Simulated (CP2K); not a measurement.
**SiF3 (trifluorosilyl) at 3 levels**

Aim: a comparison of 3 runs (AM1, GFN2-xTB, PM6) of SiF3 (trifluorosilyl). 

Program for the calculation: CP2K 2026.2.

**1. The structure to begin with**

SiF3: 4 atoms, total charge 0, spin state doublet. As SMILES, `F[Si](F)F`. One bond was lengthened or shortened from a relaxed shape.

Bond lengths: F1–Si2 1.818 Å, Si2–F3 1.581 Å, Si2–F4 1.581 Å. Angles: F1–Si2–F3 107.9°, F1–Si2–F4 107.9°, F3–Si2–F4 107.9°.

**2. The energy at AM1 (run 1)**

job.inp

```
&GLOBAL
  PROJECT_NAME job
  RUN_TYPE ENERGY
  PRINT_LEVEL MEDIUM
&END GLOBAL

&FORCE_EVAL
  METHOD Quickstep
  &DFT
    CHARGE 0
    MULTIPLICITY 2
    UKS T
    &QS
      METHOD AM1
      EPS_DEFAULT 1.0E-10
      &SE
        &COULOMB
          CUTOFF [angstrom] 50
          RC_RANGE [angstrom] 0
        &END COULOMB
        &EXCHANGE
          CUTOFF [angstrom] 50
          RC_RANGE [angstrom] 0
        &END EXCHANGE
      &END SE
    &END QS
    &POISSON
      PERIODIC NONE
      POISSON_SOLVER ANALYTIC
    &END POISSON
    &SCF
      SCF_GUESS ATOMIC
      EPS_SCF 1.0E-07
      MAX_SCF 40
      &OT ON
        MINIMIZER DIIS
        PRECONDITIONER FULL_ALL
      &END OT
      &OUTER_SCF
        EPS_SCF 1.0E-07
        MAX_SCF 8
      &END OUTER_SCF
    &END SCF
    # extra output
    &PRINT
      &MOMENTS
        PERIODIC F
        REFERENCE COM
        MAX_MOMENT 1
      &END MOMENTS
      &MO_CUBES
        NLUMO 5
        NHOMO -1
        WRITE_CUBE F
      &END MO_CUBES
      &HIRSHFELD OFF
      &END HIRSHFELD
    &END PRINT
  &END DFT
  # structure
  &SUBSYS
    &CELL
      ABC [angstrom] 11.9 12.1 12
      PERIODIC NONE
    &END CELL
    &COORD
      UNIT bohr
      F      1.7857723    -1.1622855     2.4364485
      Si    -0.5343201     0.4026250     0.4427250
      F     -1.8788791    -1.6861081    -1.2176261
      F      0.9300476     2.2416498    -1.4014965
    &END COORD
    &TOPOLOGY
      &CENTER_COORDINATES
      &END CENTER_COORDINATES
    &END TOPOLOGY
  &END SUBSYS
&END FORCE_EVAL
```

On the command line:

```bash
OMP_NUM_THREADS=1 cp2k.psmp -i job.inp > job.out 2>&1
```

What it wrote:

```text
CP2K| version string:                                       CP2K version 2026.2
[...]
 GLOBAL| Method name                                                        CP2K
[...]
 GLOBAL| Run type                                                         ENERGY
[...]
                             - Atoms:                                          4
[...]
                             - Spherical basis functions:                     16
[...]
 Number of electrons:                                                         13
[...]
     1 OT DIIS     0.15E+00    0.0     0.16688819       -54.1560894208 -5.42E+01
[...]
     4 OT DIIS     0.15E+00    0.0     0.00000003       -56.7343774274 -1.86E-12
  *** SCF run converged in     4 steps ***
  Core-core repulsion energy [eV]:                           1368.02033798530192
  Core Hamiltonian energy [eV]:                             -2652.24262673517387
  Two-electron integral energy [eV]:                         -519.19726657701767
  Electronic energy [eV]:                                   -2911.84126002368293
  Total energy [eV]:                                        -1543.82092203838101
  Atomic reference energy [eV]:                              1533.03116947865306
  Heat of formation [kcal/mol]:                              -248.81762471173514
[...]
 SE_DIPOLE| Moment [Debye]          2.05663416      -1.49673707      -0.58134669
 SE_DIPOLE| Derivative [a.u.]       0.00000000       0.00000000       0.00000000
 *** WARNING in qs_scf_post_se.F:140 :: Printing of MO cube files not ***
 *** implemented for Semi-Empirical method.                           ***
 ENERGY| Total FORCE_EVAL ( QS ) energy [hartree]            -56.734377427350637
[...]
```

Wall time 0.89 s (1 thread of Arm Neoverse V1, shared host).

**3. A single-point energy at GFN2-xTB (run 2)**

gas.inp

```
&GLOBAL
 PROJECT gas
 RUN_TYPE ENERGY
 PRINT_LEVEL MEDIUM
&END GLOBAL

&FORCE_EVAL
 METHOD QS
 &DFT
  MULTIPLICITY 2
  SPIN_POLARIZED T
  &QS
   METHOD XTB
   EPS_DEFAULT 1.0E-10
   &XTB
    GFN_TYPE TBLITE
    &TBLITE
     METHOD GFN2
    &END TBLITE
    CHECK_ATOMIC_CHARGES F
   &END XTB
  &END QS
  # no periodic images
  &POISSON
   PERIODIC NONE
   POISSON_SOLVER ANALYTIC
  &END POISSON
  # self-consistent field
  &SCF
   SCF_GUESS ATOMIC
   EPS_SCF 1.0E-07
   MAX_SCF 150
   ADDED_MOS 4
   &DIAGONALIZATION
    ALGORITHM STANDARD
   &END DIAGONALIZATION
   &MIXING
    METHOD DIRECT_P_MIXING
    ALPHA 0.4
   &END MIXING
   &SMEAR ON
    METHOD FERMI_DIRAC
    ELECTRONIC_TEMPERATURE [K] 300
    FIXED_MAGNETIC_MOMENT 1.0
   &END SMEAR
  &END SCF
  # extra output
  &PRINT
   &MOMENTS
    PERIODIC F
    REFERENCE COM
    MAX_MOMENT 1
   &END MOMENTS
   &MO ON
    ENERGIES T
    OCCUPATION_NUMBERS T
    NDIGITS 6
    &EACH
     QS_SCF 0
    &END EACH
    ADD_LAST NUMERIC
   &END MO
   &HIRSHFELD OFF
   &END HIRSHFELD
  &END PRINT
 &END DFT
 # atoms, cell and kinds
 &SUBSYS
  # box in angstrom
  &CELL
   ABC 17.9 18.1 18
   PERIODIC NONE
  &END CELL
  &COORD
   UNIT bohr
   F      1.7857723    -1.1622855     2.4364485
   Si    -0.5343201     0.4026250     0.4427250
   F     -1.8788791    -1.6861081    -1.2176261
   F      0.9300476     2.2416498    -1.4014965
  &END COORD
  &TOPOLOGY
   &CENTER_COORDINATES
   &END CENTER_COORDINATES
  &END TOPOLOGY
 &END SUBSYS
&END FORCE_EVAL
```

On the command line:

```bash
OMP_NUM_THREADS=1 cp2k.psmp -i gas.inp > gas.out 2>&1
```

What it wrote:

```text
CP2K| version string:                                       CP2K version 2026.2
[...]
 GLOBAL| Method name                                                        CP2K
[...]
 GLOBAL| Run type                                                         ENERGY
[...]
                             - Atoms:                                          4
[...]
                             - Spherical basis functions:                     21
[...]
 Number of electrons:                                                         13
[...]
  *** SCF run converged in    20 steps ***
[...]
  Fermi energy:                                                -0.33073680646549
[...]
 TB_DIPOLE| Moment [Debye]         -1.69080950       1.21805230       0.20679540
 TB_DIPOLE| Derivative [a.u.]       0.00000000       0.00000000       0.00000000
[...]
 ENERGY| Total FORCE_EVAL ( QS ) energy [hartree]            -16.014835020516511
[...]
```

Wall time 0.3 s (1 thread of Arm Neoverse V1, shared host).

**4. A single-point energy at PM6 (run 3)**

run.inp

```
&GLOBAL
    PROJECT run
    RUN_TYPE ENERGY
    PRINT_LEVEL MEDIUM
&END GLOBAL

&FORCE_EVAL
    METHOD QS
    &DFT
        MULTIPLICITY 2
        UKS T
        &QS
            METHOD PM6
            EPS_DEFAULT 1.0E-10
            &SE
                &COULOMB
                    CUTOFF [angstrom] 50
                    RC_RANGE [angstrom] 0
                &END COULOMB
                &EXCHANGE
                    CUTOFF [angstrom] 50
                    RC_RANGE [angstrom] 0
                &END EXCHANGE
            &END SE
        &END QS
        &POISSON
            PERIODIC NONE
            POISSON_SOLVER ANALYTIC
        &END POISSON
        # self-consistent field
        &SCF
            SCF_GUESS ATOMIC
            EPS_SCF 1.0E-07
            MAX_SCF 150
            &DIAGONALIZATION
                ALGORITHM STANDARD
            &END DIAGONALIZATION
            &MIXING
                METHOD DIRECT_P_MIXING
                ALPHA 0.4
            &END MIXING
        &END SCF
        &PRINT
            &MOMENTS
                PERIODIC F
                REFERENCE COM
                MAX_MOMENT 1
            &END MOMENTS
            &MO ON
                ENERGIES T
                OCCUPATION_NUMBERS T
                NDIGITS 6
                &EACH
                    QS_SCF 0
                &END EACH
                ADD_LAST NUMERIC
            &END MO
            &HIRSHFELD OFF
            &END HIRSHFELD
        &END PRINT
    &END DFT
    &SUBSYS
        # box in angstrom
        &CELL
            ABC 9.9 10.1 10
            PERIODIC NONE
        &END CELL
        &COORD
            F      5.919625     4.287955     6.015476
            Si     4.691885     5.116070     4.960444
            F      3.980375     4.010760     4.081824
            F      5.466795     6.089240     3.984524
        &END COORD
    &END SUBSYS
&END FORCE_EVAL
```

On the command line:

```bash
OMP_NUM_THREADS=1 cp2k.psmp -i run.inp -o run.out
```

What it wrote:

```text
CP2K| version string:                                       CP2K version 2026.2
[...]
 GLOBAL| Method name                                                        CP2K
[...]
 GLOBAL| Run type                                                         ENERGY
[...]
                             - Atoms:                                          4
[...]
                             - Spherical basis functions:                     21
[...]
 Number of electrons:                                                         13
[...]
     1 P_Mix/Diag. 0.40E+00    0.0     0.49371596       -51.7712186703 -5.18E+01
[...]
    23 DIIS/Diag.  0.46E-07    0.0     0.00000006       -54.7416217796 -1.07E-13
  *** SCF run converged in    23 steps ***
  Core-core repulsion energy [eV]:                           1212.50347743772636
  Core Hamiltonian energy [eV]:                             -2524.66868817351724
  Two-electron integral energy [eV]:                         -354.86014487877998
  Electronic energy [eV]:                                   -2702.09876061290743
  Total energy [eV]:                                        -1489.59528317518061
  Atomic reference energy [eV]:                              1480.05869797865284
  Heat of formation [kcal/mol]:                              -219.91889650164472
[...]
 SE_DIPOLE| Moment [Debye]          1.97234332      -1.42741811      -0.38562354
 SE_DIPOLE| Derivative [a.u.]       0.00000000       0.00000000       0.00000000
 ENERGY| Total FORCE_EVAL ( QS ) energy [hartree]            -54.741621779602305
[...]
```

It took 0.28 s on 1 thread of Arm Neoverse V1, shared host.

**5. The series**

```
run     level  iteration cap  solver  energy (Eh)  dipole moment (D)  heat of formation (kcal/mol)  wall time
  1       AM1             40      OT   -56.734377               2.61                        -248.8     0.89 s
  2  GFN2-xTB            150    DIAG   -16.014835               2.09                             –      0.3 s
  3       PM6            150    DIAG   -54.741622               2.47                        -219.9     0.28 s
```

**6. Results**

```
                                 quantity            value
                      run 3: total energy     -54.74162 Eh
                     run 3: dipole moment           2.47 D
run 3: HOMO energy (highest over α and β)         -8.43 eV
                 run 3: heat of formation  -219.9 kcal/mol
```

**Reading.** The dipole moment (its size) runs from 2.09 D (GFN2-xTB) to 2.61 D (AM1). Some of these are taken from atomic charges alone. Force-field and semi-empirical energies have zeros of their own, so their totals don't compare. All runs together took 1.5 s, the longest 0.89 s.
